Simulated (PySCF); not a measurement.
# CBr₃F: NMR shieldings, spin-spin couplings, relativistic core levels

Aim: compute the NMR shieldings, spin-spin couplings, relativistic core levels of CBr₃F (`FC(Br)(Br)Br`).

Programs: PySCF 2.14.0, with routines of our own; each step states its level. All values are computed. Atoms count from 0.

### Step 1. The starting structure

5 atoms, charge 0, multiplicity 1; geometry from: GFN2-xTB.

### Step 2. Geometry optimisation at PBE0-D3(BJ)/def2-SVP

The job: settings as JSON, then the geometry in Å.

```
{"job": {"xc": "PBE0", "basis": "def2-SVP", "d3": "d3bj", "grid": 1, "maxiter": 30, "shake": 0.01, "kind": "geom"}, "charge": 0, "multiplicity": 1}
F      0.027710    -0.001770     1.433370
C     -0.003660    -0.002300     0.103430
Br     1.744630    -0.546240    -0.524000
Br    -0.384850     1.789690    -0.547850
Br    -1.350270    -1.273360    -0.502830
```

Run with:

```bash
$ OMP_NUM_THREADS=1 python heavy_run.py task.json out
```

This one command runs all jobs of the session in turn.

What it wrote:

```text
step   0  E = -7858.32068911  max force = 0.006739
step   1  E = -7858.31690567  max force = 0.029868
step   2  E = -7858.32062646  max force = 0.009290
step   3  E = -7858.32112570  max force = 0.001838
step   4  E = -7858.32115084  max force = 0.000765
step   5  E = -7858.32115328  max force = 0.000230
optimisation converged
```

It took 58 s on 1 thread of Arm Neoverse V1, shared host; peak memory 0.62 GiB.

The steps of the relaxation: (the energy doesn't fall at every step)

| step | energy from step 0 (eV) | largest force component (eV/Å) |
| --- | --- | --- |
| 0 | 0.0000 | 0.3465 |
| 1 | 0.1030 | 1.5359 |
| 2 | 0.0017 | 0.4777 |
| 3 | -0.0119 | 0.0945 |
| 4 | -0.0126 | 0.0393 |
| 5 | -0.0126 | 0.0118 |

Close pairs (by a distance rule), those that changed most:

| bond | before (Å) | after (Å) | change (Å) |
| --- | --- | --- | --- |
| C1–Br4 | 1.948 | 1.935 | -0.013 |
| C1–Br3 | 1.944 | 1.935 | -0.009 |
| F0–C1 | 1.330 | 1.325 | -0.006 |
| C1–Br2 | 1.935 | 1.935 | -0.000 |

The final coordinates are the input of the step that follows.

| at the end point | value |
| --- | --- |
| point group (found at 0.08 Å tolerance) | C3v |
| rotational constants (GHz, main isotopes) | 1.082, 1.081, 0.634 |
| dipole moment (D) | 0.44 |

### Step 3. NMR shieldings: PBE0/pcJ-1 Br:dyall-v2z, spin–orbit

The job: settings as JSON, then the geometry in Å.

```
{"job": {"kind": "hnmr", "xc": "PBE0", "basis": {"default": "pcJ-1", "Br": "dyall-v2z"}, "rel": "so"}, "charge": 0, "multiplicity": 1}
F     -1.111477    -0.111403    -0.893279
C     -0.076177    -0.020258    -0.071772
Br     1.429932    -0.930343    -0.877175
Br    -0.546934    -0.854647     1.609865
Br     0.334122     1.851943     0.197037
```

With the program's defaults for keys left out, this is: PBE0/pcJ-1 Br:dyall-v2z GIAO NMR shielding, X2C with spin-orbit coupling, screened-nuclear two-electron part, Gaussian nuclei, gas phase.

What it wrote:

```text
spin-free SCF
coarse grid: 32480 points
cycle   1  E = -7955.7928927278  dE =  4.827e-01  |g| = 8.394e-01  |ddm| = 2.343e+00
cycle   2  E = -7955.3805520769  dE =  4.123e-01  |g| = 1.656e+00  |ddm| = 1.507e+00
cycle   3  E = -7955.9276549767  dE = -5.471e-01  |g| = 1.075e-01  |ddm| = 1.070e+00
cycle   4  E = -7955.9274510919  dE =  2.039e-04  |g| = 1.027e-01  |ddm| = 1.305e-01
cycle   5  E = -7955.9290318175  dE = -1.581e-03  |g| = 1.403e-02  |ddm| = 7.585e-02
cycle   6  E = -7955.9290613686  dE = -2.955e-05  |g| = 1.531e-03  |ddm| = 9.523e-03
cycle   7  E = -7955.9290615994  dE = -2.308e-07  |g| = 3.972e-04  |ddm| = 1.216e-03
final grid: 62040 points
cycle   8  E = -7955.9295084481  dE = -1.884e-07  |g| = 1.051e-03  |ddm| = 7.131e-04
cycle   9  E = -7955.9295083840  dE =  6.407e-08  |g| = 6.867e-04  |ddm| = 8.580e-04
cycle  10  E = -7955.9295084073  dE = -2.328e-08  |g| = 5.522e-04  |ddm| = 9.689e-04
cycle  11  E = -7955.9295084803  dE = -7.303e-08  |g| = 1.388e-04  |ddm| = 4.884e-04
cycle  12  E = -7955.9295084820  dE = -1.615e-09  |g| = 7.463e-06  |ddm| = 5.643e-05
converged SCF energy = -7955.9295084820
two-component SCF
cycle   1  E = -7955.7290781183  dE = -7.956e+03  |FDS-SDF| = 3.800e+01
cycle   2  E = -7956.1633437416  dE = -4.343e-01  |FDS-SDF| = 1.674e-01
cycle   3  E = -7956.1638259485  dE = -4.822e-04  |FDS-SDF| = 7.957e-03
cycle   4  E = -7956.1638829863  dE = -5.704e-05  |FDS-SDF| = 3.724e-03
cycle   5  E = -7956.1638935971  dE = -1.061e-05  |FDS-SDF| = 2.251e-03
cycle   6  E = -7956.1638979598  dE = -4.363e-06  |FDS-SDF| = 3.933e-04
cycle   7  E = -7956.1638981018  dE = -1.419e-07  |FDS-SDF| = 2.838e-04
cycle   8  E = -7956.1638981179  dE = -1.613e-08  |FDS-SDF| = 3.209e-05
converged, E = -7956.1638981179

Field gradients (au) and densities at the nuclei (bohr^-3)
atom        Vxx        Vyy        Vzz        centre      nuclear mean
  0 F     -1.5132    -1.5145     3.0277        449.739        449.720
  1 C     -0.0539    -0.0541     0.1080        125.960        125.958
  2 Br    -4.5003    -4.6245     9.1248      40818.138      40758.384
  3 Br    -4.5002    -4.6269     9.1270      40818.139      40758.385
  4 Br    -4.4998    -4.6259     9.1257      40818.138      40758.385
without picture change
  2 Br                           9.4321                     66241.925
  3 Br                           9.4344                     66241.927
  4 Br                           9.4330                     66241.926

Core orbital energies (eV)
atom   shell        mean    spread
  2 Br 1s       -13365.468   0.000
  2 Br 2s        -1754.796   0.000
  2 Br 3s         -247.811   0.000
  2 Br 4s          -23.087   0.000
  2 Br 2p1/2     -1578.417   0.000
  2 Br 2p3/2     -1531.066   0.079
  2 Br 3p1/2      -186.107   0.000
  2 Br 3p3/2      -179.162   0.265
  2 Br 3d3/2       -72.183   0.294
  2 Br 3d5/2       -71.087   0.399
  3 Br 1s       -13365.470   0.000
  3 Br 2s        -1754.798   0.000
  3 Br 3s         -247.812   0.000
  3 Br 4s          -23.088   0.000
  3 Br 2p1/2     -1578.419   0.000
  3 Br 2p3/2     -1531.067   0.079
  3 Br 3p1/2      -186.109   0.000
  3 Br 3p3/2      -179.164   0.265
  3 Br 3d3/2       -72.185   0.294
  3 Br 3d5/2       -71.088   0.399
  4 Br 1s       -13365.468   0.000
  4 Br 2s        -1754.797   0.000
  4 Br 3s         -247.811   0.000
  4 Br 4s          -23.087   0.000
  4 Br 2p1/2     -1578.418   0.000
  4 Br 2p3/2     -1531.066   0.079
  4 Br 3p1/2      -186.108   0.000
  4 Br 3p3/2      -179.162   0.265
  4 Br 3d3/2       -72.183   0.294
  4 Br 3d5/2       -71.087   0.399

Shielding tensors (ppm)
atom      isotropic    diamagn.    paramagn.     s11        s22        s33       span
  0 F       172.86      468.49     -295.62     155.52     181.53     181.55      26.03
  1 C       142.61      234.70      -92.10     108.20     108.23     211.38     103.18
  2 Br     1430.00     2984.25    -1554.25     561.82     790.31    2937.86    2376.04
  3 Br     1430.25     2984.26    -1554.01     561.70     791.33    2937.72    2376.01
  4 Br     1429.73     2984.27    -1554.53     560.87     790.49    2937.83    2376.96
```

It took 6.5 min on 1 thread of Arm Neoverse V1, shared host; peak memory 1.7 GiB.

In short:

| quantity | value |
| --- | --- |
| energy from spin-orbit coupling | -0.2344 Eh |

### Step 4. Spin-spin couplings: PBE0/pcJ-1 Br:dyall-v2z, spin–orbit

The job: settings as JSON, then the geometry in Å.

```
{"job": {"kind": "hj", "xc": "PBE0", "basis": {"default": "pcJ-1", "Br": "dyall-v2z"}, "rel": "so", "atoms": [2]}, "charge": 0, "multiplicity": 1}
F     -1.111477    -0.111403    -0.893279
C     -0.076177    -0.020258    -0.071772
Br     1.429932    -0.930343    -0.877175
Br    -0.546934    -0.854647     1.609865
Br     0.334122     1.851943     0.197037
```

Level: PBE0/pcJ-1 Br:dyall-v2z indirect spin-spin coupling, X2C with spin-orbit coupling, screened-nuclear two-electron part, Gaussian nuclei, gas phase.

What it wrote:

```text
spin-free SCF
coarse grid: 32480 points
cycle   1  E = -7955.7928927278  dE =  4.827e-01  |g| = 8.394e-01  |ddm| = 2.343e+00
cycle   2  E = -7955.3805520769  dE =  4.123e-01  |g| = 1.656e+00  |ddm| = 1.507e+00
cycle   3  E = -7955.9276549767  dE = -5.471e-01  |g| = 1.075e-01  |ddm| = 1.070e+00
cycle   4  E = -7955.9274510919  dE =  2.039e-04  |g| = 1.027e-01  |ddm| = 1.305e-01
cycle   5  E = -7955.9290318175  dE = -1.581e-03  |g| = 1.403e-02  |ddm| = 7.585e-02
cycle   6  E = -7955.9290613686  dE = -2.955e-05  |g| = 1.531e-03  |ddm| = 9.523e-03
cycle   7  E = -7955.9290615994  dE = -2.308e-07  |g| = 3.972e-04  |ddm| = 1.216e-03
final grid: 62040 points
cycle   8  E = -7955.9295084481  dE = -1.884e-07  |g| = 1.051e-03  |ddm| = 7.131e-04
cycle   9  E = -7955.9295083840  dE =  6.407e-08  |g| = 6.867e-04  |ddm| = 8.580e-04
cycle  10  E = -7955.9295084073  dE = -2.328e-08  |g| = 5.522e-04  |ddm| = 9.689e-04
cycle  11  E = -7955.9295084803  dE = -7.303e-08  |g| = 1.388e-04  |ddm| = 4.884e-04
cycle  12  E = -7955.9295084820  dE = -1.615e-09  |g| = 7.463e-06  |ddm| = 5.643e-05
converged SCF energy = -7955.9295084820
two-component SCF
cycle   1  E = -7955.7290781183  dE = -7.956e+03  |FDS-SDF| = 3.800e+01
cycle   2  E = -7956.1633437416  dE = -4.343e-01  |FDS-SDF| = 1.674e-01
cycle   3  E = -7956.1638259485  dE = -4.822e-04  |FDS-SDF| = 7.957e-03
cycle   4  E = -7956.1638829863  dE = -5.704e-05  |FDS-SDF| = 3.724e-03
cycle   5  E = -7956.1638935971  dE = -1.061e-05  |FDS-SDF| = 2.251e-03
cycle   6  E = -7956.1638979598  dE = -4.363e-06  |FDS-SDF| = 3.933e-04
cycle   7  E = -7956.1638981018  dE = -1.419e-07  |FDS-SDF| = 2.838e-04
cycle   8  E = -7956.1638981179  dE = -1.613e-08  |FDS-SDF| = 3.209e-05
converged, E = -7956.1638981179

Indirect spin-spin couplings
  i        j     bonds      J/Hz   K/1e19 T2/J   anisotropy/Hz
  2  79Br   0  19F    2        9.19        3.23       308.8
  2  79Br   1  13C    1     -214.58     -282.52       177.4
  2  79Br   3  79Br   2      -82.10     -108.13       373.2
  2  79Br   4  79Br   2      -82.06     -108.09       373.6
```

Run time: 5.5 min. Hardware: 1 thread of Arm Neoverse V1, shared host; peak memory 1.2 GiB.

Key values:

| quantity | value |
| --- | --- |
| energy from spin-orbit coupling | -0.2344 Eh |

### Step 5. Relativistic core levels: PBE0/pcJ-1 Br:dyall-v2z, spin–orbit

The job: settings as JSON, then the geometry in Å.

```
{"job": {"kind": "hxps", "xc": "PBE0", "basis": {"default": "pcJ-1", "Br": "dyall-v2z"}, "rel": "so", "holes": [[2, "3d"]]}, "charge": 0, "multiplicity": 1}
F     -1.111477    -0.111403    -0.893279
C     -0.076177    -0.020258    -0.071772
Br     1.429932    -0.930343    -0.877175
Br    -0.546934    -0.854647     1.609865
Br     0.334122     1.851943     0.197037
```

Level: PBE0/pcJ-1 Br:dyall-v2z core ionisation, delta-SCF with one localised hole, X2C with spin-orbit coupling, screened-nuclear two-electron part, Gaussian nuclei, gas phase.

What it wrote:

```text
spin-free SCF
coarse grid: 32480 points
cycle   1  E = -7955.7928927278  dE =  4.827e-01  |g| = 8.394e-01  |ddm| = 2.343e+00
cycle   2  E = -7955.3805520769  dE =  4.123e-01  |g| = 1.656e+00  |ddm| = 1.507e+00
cycle   3  E = -7955.9276549767  dE = -5.471e-01  |g| = 1.075e-01  |ddm| = 1.070e+00
cycle   4  E = -7955.9274510919  dE =  2.039e-04  |g| = 1.027e-01  |ddm| = 1.305e-01
cycle   5  E = -7955.9290318175  dE = -1.581e-03  |g| = 1.403e-02  |ddm| = 7.585e-02
cycle   6  E = -7955.9290613686  dE = -2.955e-05  |g| = 1.531e-03  |ddm| = 9.523e-03
cycle   7  E = -7955.9290615994  dE = -2.308e-07  |g| = 3.972e-04  |ddm| = 1.216e-03
final grid: 62040 points
cycle   8  E = -7955.9295084481  dE = -1.884e-07  |g| = 1.051e-03  |ddm| = 7.131e-04
cycle   9  E = -7955.9295083840  dE =  6.407e-08  |g| = 6.867e-04  |ddm| = 8.580e-04
cycle  10  E = -7955.9295084073  dE = -2.328e-08  |g| = 5.522e-04  |ddm| = 9.689e-04
cycle  11  E = -7955.9295084803  dE = -7.303e-08  |g| = 1.388e-04  |ddm| = 4.884e-04
cycle  12  E = -7955.9295084820  dE = -1.615e-09  |g| = 7.463e-06  |ddm| = 5.643e-05
converged SCF energy = -7955.9295084820
two-component SCF
cycle   1  E = -7955.7290781183  dE = -7.956e+03  |FDS-SDF| = 3.800e+01
cycle   2  E = -7956.1633437416  dE = -4.343e-01  |FDS-SDF| = 1.674e-01
cycle   3  E = -7956.1638259485  dE = -4.822e-04  |FDS-SDF| = 7.957e-03
cycle   4  E = -7956.1638829863  dE = -5.704e-05  |FDS-SDF| = 3.724e-03
cycle   5  E = -7956.1638935971  dE = -1.061e-05  |FDS-SDF| = 2.251e-03
cycle   6  E = -7956.1638979598  dE = -4.363e-06  |FDS-SDF| = 3.933e-04
cycle   7  E = -7956.1638981018  dE = -1.419e-07  |FDS-SDF| = 2.838e-04
cycle   8  E = -7956.1638981179  dE = -1.613e-08  |FDS-SDF| = 3.209e-05
converged, E = -7956.1638981179

Field gradients (au) and densities at the nuclei (bohr^-3)
atom        Vxx        Vyy        Vzz        centre      nuclear mean
  0 F     -1.5132    -1.5145     3.0277        449.739        449.720
  1 C     -0.0539    -0.0541     0.1080        125.960        125.958
  2 Br    -4.5003    -4.6245     9.1248      40818.138      40758.384
  3 Br    -4.5002    -4.6269     9.1270      40818.139      40758.385
  4 Br    -4.4998    -4.6259     9.1257      40818.138      40758.385
without picture change
  2 Br                           9.4321                     66241.925
  3 Br                           9.4344                     66241.927
  4 Br                           9.4330                     66241.926

Core orbital energies (eV)
atom   shell        mean    spread
  2 Br 1s       -13365.468   0.000
  2 Br 2s        -1754.796   0.000
  2 Br 3s         -247.811   0.000
  2 Br 4s          -23.087   0.000
  2 Br 2p1/2     -1578.417   0.000
  2 Br 2p3/2     -1531.066   0.079
  2 Br 3p1/2      -186.107   0.000
  2 Br 3p3/2      -179.162   0.265
  2 Br 3d3/2       -72.183   0.294
  2 Br 3d5/2       -71.087   0.399
  3 Br 1s       -13365.470   0.000
  3 Br 2s        -1754.798   0.000
  3 Br 3s         -247.812   0.000
  3 Br 4s          -23.088   0.000
  3 Br 2p1/2     -1578.419   0.000
  3 Br 2p3/2     -1531.067   0.079
  3 Br 3p1/2      -186.109   0.000
  3 Br 3p3/2      -179.164   0.265
  3 Br 3d3/2       -72.185   0.294
  3 Br 3d5/2       -71.088   0.399
  4 Br 1s       -13365.468   0.000
  4 Br 2s        -1754.797   0.000
  4 Br 3s         -247.811   0.000
  4 Br 4s          -23.087   0.000
  4 Br 2p1/2     -1578.418   0.000
  4 Br 2p3/2     -1531.066   0.079
  4 Br 3p1/2      -186.108   0.000
  4 Br 3p3/2      -179.162   0.265
  4 Br 3d3/2       -72.183   0.294
  4 Br 3d5/2       -71.087   0.399

hole in 3d5/2 of atom 2
cycle   1  E = -7952.9797756431  dE = -7.953e+03  |FDS-SDF| = 2.205e+00
cycle   2  E = -7953.0700240420  dE = -9.025e-02  |FDS-SDF| = 2.226e+00
cycle   3  E = -7953.3464516902  dE = -2.764e-01  |FDS-SDF| = 1.781e-01
cycle   4  E = -7953.3472169433  dE = -7.653e-04  |FDS-SDF| = 1.409e-01
cycle   5  E = -7953.3506207680  dE = -3.404e-03  |FDS-SDF| = 1.485e-02
cycle   6  E = -7953.3506641123  dE = -4.334e-05  |FDS-SDF| = 6.872e-03
cycle   7  E = -7953.3506836294  dE = -1.952e-05  |FDS-SDF| = 3.125e-03
cycle   8  E = -7953.3507093918  dE = -2.576e-05  |FDS-SDF| = 4.795e-03
cycle   9  E = -7953.3506721661  dE =  3.723e-05  |FDS-SDF| = 1.764e-03
cycle  10  E = -7953.3506732400  dE = -1.074e-06  |FDS-SDF| = 1.450e-03
cycle  11  E = -7953.3506719113  dE =  1.329e-06  |FDS-SDF| = 1.190e-03
cycle  12  E = -7953.3506706312  dE =  1.280e-06  |FDS-SDF| = 7.609e-04
cycle  13  E = -7953.3506714848  dE = -8.536e-07  |FDS-SDF| = 9.905e-04
cycle  14  E = -7953.3506699249  dE =  1.560e-06  |FDS-SDF| = 5.179e-04
cycle  15  E = -7953.3506705119  dE = -5.870e-07  |FDS-SDF| = 7.023e-04
cycle  16  E = -7953.3506697160  dE =  7.959e-07  |FDS-SDF| = 2.947e-04
cycle  17  E = -7953.3506697100  dE =  6.003e-09  |FDS-SDF| = 2.364e-04
converged, E = -7953.3506697100

Core binding energies (eV)
atom   line    delta-SCF   -orbital   splitting
  2 Br 3d5/2      76.552      71.09     1.097
```

It took 5.4 min on 1 thread of Arm Neoverse V1, shared host; peak memory 1.4 GiB.

In short:

| quantity | value |
| --- | --- |
| energy from spin-orbit coupling | -0.2344 Eh |

### Step 6. NMR shieldings: PBE0/pcJ-1 Br:dyall-v2z, non-relativistic

The job: settings as JSON, then the geometry in Å.

```
{"job": {"kind": "hnmr", "xc": "PBE0", "basis": {"default": "pcJ-1", "Br": "dyall-v2z"}, "rel": "nr"}, "charge": 0, "multiplicity": 1}
F     -1.111477    -0.111403    -0.893279
C     -0.076177    -0.020258    -0.071772
Br     1.429932    -0.930343    -0.877175
Br    -0.546934    -0.854647     1.609865
Br     0.334122     1.851943     0.197037
```

Method: PBE0/pcJ-1 Br:dyall-v2z GIAO NMR shielding, non-relativistic, Gaussian nuclei, gas phase.

What it wrote:

```text
non-relativistic SCF
coarse grid: 32480 points
cycle   1  E = -7859.1853421205  dE = -6.346e+01  |g| = 3.879e+00  |ddm| = 2.558e+00
cycle   2  E = -7858.8865856916  dE =  2.988e-01  |g| = 2.048e+00  |ddm| = 1.433e+00
cycle   3  E = -7858.9673075711  dE = -8.072e-02  |g| = 1.338e+00  |ddm| = 1.863e+00
cycle   4  E = -7859.3505916381  dE = -3.833e-01  |g| = 4.522e-01  |ddm| = 1.264e+00
cycle   5  E = -7859.3848468695  dE = -3.426e-02  |g| = 6.985e-02  |ddm| = 3.214e-01
cycle   6  E = -7859.3850362226  dE = -1.894e-04  |g| = 4.421e-02  |ddm| = 6.417e-02
cycle   7  E = -7859.3853758164  dE = -3.396e-04  |g| = 4.383e-03  |ddm| = 3.313e-02
cycle   8  E = -7859.3853791979  dE = -3.382e-06  |g| = 7.630e-04  |ddm| = 3.851e-03
final grid: 62040 points
cycle   9  E = -7859.3853732850  dE =  1.113e-07  |g| = 1.107e-03  |ddm| = 1.340e-03
cycle  10  E = -7859.3853726736  dE =  6.114e-07  |g| = 2.008e-03  |ddm| = 2.168e-03
cycle  11  E = -7859.3853735321  dE = -8.585e-07  |g| = 1.424e-04  |ddm| = 1.513e-03
cycle  12  E = -7859.3853735363  dE = -4.182e-09  |g| = 2.540e-05  |ddm| = 1.371e-04
converged SCF energy = -7859.3853735363
check of the scalar solution
cycle   1  E = -7859.3853735363  dE = -7.859e+03  |FDS-SDF| = 2.540e-05
cycle   2  E = -7859.3853735363  dE =  2.365e-11  |FDS-SDF| = 2.681e-05
converged, E = -7859.3853735363

Field gradients (au) and densities at the nuclei (bohr^-3)
atom        Vxx        Vyy        Vzz        centre      nuclear mean
  0 F     -1.5169    -1.5182     3.0350        444.985        444.959
  1 C     -0.0548    -0.0550     0.1098        125.373        125.370
  2 Br    -4.2404    -4.3790     8.6194      29276.080      29252.252
  3 Br    -4.2403    -4.3812     8.6215      29276.081      29252.253
  4 Br    -4.2399    -4.3804     8.6203      29276.080      29252.252

Core orbital energies (eV)
atom   shell        mean    spread
  2 Br 1s       -13149.152   0.000
  2 Br 2s        -1704.654   0.000
  2 Br 3s         -239.478   0.000
  2 Br 4s          -22.469   0.000
  2 Br 2p        -1535.111   0.120
  2 Br 3p         -179.709   0.406
  2 Br 3d          -73.233   0.442
  3 Br 1s       -13149.154   0.000
  3 Br 2s        -1704.656   0.000
  3 Br 3s         -239.480   0.000
  3 Br 4s          -22.470   0.000
  3 Br 2p        -1535.113   0.120
  3 Br 3p         -179.711   0.406
  3 Br 3d          -73.235   0.441
  4 Br 1s       -13149.153   0.000
  4 Br 2s        -1704.654   0.000
  4 Br 3s         -239.478   0.000
  4 Br 4s          -22.469   0.000
  4 Br 2p        -1535.112   0.120
  4 Br 3p         -179.710   0.406
  4 Br 3d          -73.233   0.442

Shielding tensors (ppm)
atom      isotropic    diamagn.    paramagn.     s11        s22        s33       span
  0 F       167.07      471.39     -304.33     165.48     167.85     167.87       2.40
  1 C        29.46      234.93     -205.47      27.98      28.05      32.35       4.37
  2 Br     1121.42     3120.16    -1998.74     193.34     419.11    2751.82    2558.47
  3 Br     1121.68     3120.17    -1998.48     193.24     420.08    2751.72    2558.48
  4 Br     1121.15     3120.17    -1999.02     192.40     419.24    2751.82    2559.42
```

Run time: 98 s. Hardware: 1 thread of Arm Neoverse V1, shared host; peak memory 1.4 GiB.

### Step 7. Spin-spin couplings: PBE0/pcJ-1 Br:dyall-v2z, non-relativistic

The job: settings as JSON, then the geometry in Å.

```
{"job": {"kind": "hj", "xc": "PBE0", "basis": {"default": "pcJ-1", "Br": "dyall-v2z"}, "rel": "nr", "atoms": [2]}, "charge": 0, "multiplicity": 1}
F     -1.111477    -0.111403    -0.893279
C     -0.076177    -0.020258    -0.071772
Br     1.429932    -0.930343    -0.877175
Br    -0.546934    -0.854647     1.609865
Br     0.334122     1.851943     0.197037
```

Method: PBE0/pcJ-1 Br:dyall-v2z indirect spin-spin coupling, non-relativistic, Gaussian nuclei, gas phase.

What it wrote:

```text
non-relativistic SCF
coarse grid: 32480 points
cycle   1  E = -7859.1853421205  dE = -6.346e+01  |g| = 3.879e+00  |ddm| = 2.558e+00
cycle   2  E = -7858.8865856916  dE =  2.988e-01  |g| = 2.048e+00  |ddm| = 1.433e+00
cycle   3  E = -7858.9673075711  dE = -8.072e-02  |g| = 1.338e+00  |ddm| = 1.863e+00
cycle   4  E = -7859.3505916381  dE = -3.833e-01  |g| = 4.522e-01  |ddm| = 1.264e+00
cycle   5  E = -7859.3848468695  dE = -3.426e-02  |g| = 6.985e-02  |ddm| = 3.214e-01
cycle   6  E = -7859.3850362226  dE = -1.894e-04  |g| = 4.421e-02  |ddm| = 6.417e-02
cycle   7  E = -7859.3853758164  dE = -3.396e-04  |g| = 4.383e-03  |ddm| = 3.313e-02
cycle   8  E = -7859.3853791979  dE = -3.382e-06  |g| = 7.630e-04  |ddm| = 3.851e-03
final grid: 62040 points
cycle   9  E = -7859.3853732850  dE =  1.113e-07  |g| = 1.107e-03  |ddm| = 1.340e-03
cycle  10  E = -7859.3853726736  dE =  6.114e-07  |g| = 2.008e-03  |ddm| = 2.168e-03
cycle  11  E = -7859.3853735321  dE = -8.585e-07  |g| = 1.424e-04  |ddm| = 1.513e-03
cycle  12  E = -7859.3853735363  dE = -4.182e-09  |g| = 2.540e-05  |ddm| = 1.371e-04
converged SCF energy = -7859.3853735363
two-component SCF
cycle   1  E = -7859.3853735363  dE = -7.859e+03  |FDS-SDF| = 2.540e-05
cycle   2  E = -7859.3853735363  dE =  3.274e-11  |FDS-SDF| = 2.681e-05
converged, E = -7859.3853735363

Indirect spin-spin couplings
  i        j     bonds      J/Hz   K/1e19 T2/J   anisotropy/Hz
  2  79Br   0  19F    2       18.31        6.44       324.0
  2  79Br   1  13C    1     -229.71     -302.44       307.6
  2  79Br   3  79Br   2      -69.19      -91.13       384.7
  2  79Br   4  79Br   2      -69.15      -91.09       384.9
```

It took 4 min on 1 thread of Arm Neoverse V1, shared host; peak memory 1.1 GiB.

(Part 1 of 2 ends here.)
